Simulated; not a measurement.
# HfTa3N2: one candidate of a structure search, part 4 of 4

The task: take a trial cell of HfTa3N2 to zero force and stress.

DFT PBE, scalar-relativistic, plane waves, PAW.

## Step 7: Changed: ecutwfc 450 eV, xc revpbe

File input.yaml:

```yaml
crystal:
  lattice:
    - [3.5686844078, 0.0, 0.0]
    - [-1.7843422039, 3.0905713552, 0.0]
    - [0.0, 0.0, 11.2320035977]
  atoms:
    - { symbol: Hf, position: [0.0, 0.0, 0.5] }
    - { symbol: Ta, position: [0.0, 0.0, 0.7846129931] }
    - { symbol: Ta, position: [0.0, 0.0, 0.2153870069] }
    - { symbol: Ta, position: [0.0, 0.0, 0.0] }
    - { symbol: "N", position: [0.3333333333, 0.6666666667, 0.5] }
    - { symbol: "N", position: [0.6666666667, 0.3333333333, 0.5] }
basis:
  ecutwfc: "450 eV"
kpoints:
  mp_grid: { grid: [12, 12, 4] }
hamiltonian:
  xc: revpbe
scf:
  occupations: { method: gaussian, width: 0.1 }
output:
  forces: true
  eigenvalues: true
  stress: true
```

On the command line:

```console
dft run input.yaml --threads 1 --pin off --max-ram 2560MiB --backend cpu --events-out ev --progress --plain --runs-dir out
```

Standard output, shortened:

```text
Warning: RAYON_NUM_THREADS=1 ignored (pool sized by the plan → 1); use --threads N
[...]
Pseudopotentials: kind: paw
Pseudopotential: Hf, paw, valence charge 26, recommended cutoff 420 eV (normal), Hf.paw
Pseudopotential: Ta, paw, valence charge 13, recommended cutoff 420 eV (normal), Ta.paw
Pseudopotential: N, paw, valence charge 5, recommended cutoff 420 eV (normal), N.paw
Functional definition: revPBE
[...]
Crystal: 6 atoms, lattice volume = 123.881 Å³
[...]
  atom   3  Ta    -0.00000000     0.00000000     0.05032966
  atom   4  Ta     0.00000000     0.00000000     0.00000000
  atom   5  N      0.00000000     0.00000000     0.00000000
  atom   6  N     -0.00000000    -0.00000000    -0.00000000
[...]
--- Stress (GPa, compression-positive) ---
        1.695039      -0.000000      -0.000000
        0.000000       1.695039      -0.000000
       -0.000000      -0.000000       1.609115
  P = ⅓ Tr σ = 1.6664 GPa (16.664 kbar)
--- Band table (eV; the first three rows and the last of 57) ---
[...]
```

It took 29 s on 1 thread of AMD EPYC (Zen 3), shared host; peak memory 0.58 GiB.

| run | ending | energy change | pressure (GPa) | gap (eV) | force (eV/Å) | cycles | time |
| --- | --- | --- | --- | --- | --- | --- | --- |
| step 6 | converged | - | 0.0 | 0.00 | 0.01 | - | 2.8 min |
| variant | converged | not comparable | 1.7 | 0.00 | 0.05 | 9 | 29 s |

A change of functional puts the total energy on another scale; the pressure goes from 0.0 to 1.7 GPa and the largest force goes from 0.01 to 0.05 eV/Å. The cutoff changed too.

## Step 8: Results

The summary covers parts 1 to 4. Changes of volume or cell count from the first structure of part 1.

| quantity | value |
| --- | --- |
| symmetry at the end (tolerance 0.05 Å) | space group P6/mmm (No. 191) |
| conventional cell | a = 3.569 Å, b = 3.569 Å, c = 11.232 Å, α = 90.00°, β = 90.00°, γ = 120.00° |
| volume | 20.65 Å³/atom |
| energy over the elements (uncorrected; H, N, O, F and Cl as molecules) | +1.88 eV/atom |
| gap on the mesh | none (metal) |

In words: The space group P6/mmm (No. 191) is kept, and the volume per atom grows by 18.8 % from the first guess. With a positive formation energy it can't be a ground state. No finished test with a distortion of lower symmetry is shown, so the end may be a saddle point. Spin-orbit coupling is left out for Hf, Ta. Some metallic runs here have no spin polarisation while others do, so their energies compare only roughly. Where forces pass 15 eV/Å atoms stand far too close, the PAW spheres overlap strongly and those numbers are rough. Other magnetic orders were not searched.
